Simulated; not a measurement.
Debugging a ladder of basis sets of BrCdCl, SMILES [Cl][Cd][Br] (unnamed code through its Python package).

`run_basis.py`
```python
'''How the energy of BrCdCl converges with the basis.'''

import warnings

import dft

FUNCTIONAL = 'pbe0'

GEOMETRY = '''
Cl    0.89400    2.02210    0.70030
Cd   -0.79200    0.22760   -0.40580
Br   -0.25466   -5.28528   -0.70067
'''

warnings.simplefilter('ignore', dft.DeckWarning)

geometry = dft.Crystal.molecule()
for line in GEOMETRY.strip().splitlines():
    symbol, *xyz = line.split()
    geometry = geometry.atom(symbol, [float(v) for v in xyz])

calculation = geometry.calculation().functional(FUNCTIONAL)

energies = {}
for basis in ['def2-SVP', 'def2-SVPD', 'def2-TZVP', 'def2-TZVPP']:
    r = calculation.basis(gaussian=basis).run(threads=1).report
    size = r['n_frozen'] + r['n_occupied'][0] + r['n_virtual'][0]
    energies[basis] = (r['reference_energy_ev'] / 27.211386246, r['free_energy_ev'] / 27.211386246)
    print(f'{basis:14s} {size:4d} orbitals  reference {energies[basis][0]:14.6f} Ha  total {energies[basis][1]:14.6f} Ha')

last = energies['def2-TZVPP'][1]
for basis, (_, total) in energies.items():
    print(f'{basis:14s} lies {27.211386 * (total - last):9.4f} eV above def2-TZVPP')
```

`python run_basis.py` gives:
```text
def2-SVP         81 orbitals  reference   -3201.097018 Ha  total   -3201.097018 Ha
def2-SVPD       102 orbitals  reference   -3201.115153 Ha  total   -3201.115153 Ha
def2-TZVP       125 orbitals  reference   -3201.609612 Ha  total   -3201.609612 Ha
def2-TZVPP      146 orbitals  reference   -3201.610009 Ha  total   -3201.610009 Ha
def2-SVP       lies   13.9592 eV above def2-TZVPP
def2-SVPD      lies   13.4657 eV above def2-TZVPP
def2-TZVP      lies    0.0108 eV above def2-TZVPP
def2-TZVPP     lies    0.0000 eV above def2-TZVPP
```

The script ran to its end, but the result can't be trusted. Why?

The fault: one atom is pulled far from the rest. The correction:

```diff
--- before
+++ after
@@ -11,3 +11,3 @@
 Cd   -0.79200    0.22760   -0.40580
-Br   -0.25466   -5.28528   -0.70067
+Br   -0.11300   -2.31450   -0.30770
 '''
```

After the fix:

```console
$ python run_basis.py
def2-SVP         81 orbitals  reference   -3201.219036 Ha  total   -3201.219036 Ha
def2-SVPD       102 orbitals  reference   -3201.234580 Ha  total   -3201.234580 Ha
def2-TZVP       125 orbitals  reference   -3201.729821 Ha  total   -3201.729821 Ha
def2-TZVPP      146 orbitals  reference   -3201.730708 Ha  total   -3201.730708 Ha
def2-SVP       lies   13.9233 eV above def2-TZVPP
def2-SVPD      lies   13.5003 eV above def2-TZVPP
def2-TZVP      lies    0.0241 eV above def2-TZVPP
def2-TZVPP     lies    0.0000 eV above def2-TZVPP
```

What to keep in mind:
- The drop along the ladder measures the basis error, and is no property of the molecule.
- The geometry is a force-field or estimated start, not a minimum of this method, and the last set is no limit. Much of the fall in a total is atomic energy, which cancels in bond and reaction energies.
- def2 sets replace the cores of elements past krypton by effective core potentials.
- The whole script took 20 s on 1 thread of Arm Neoverse V1, on a shared host, peak memory 0.37 GiB.
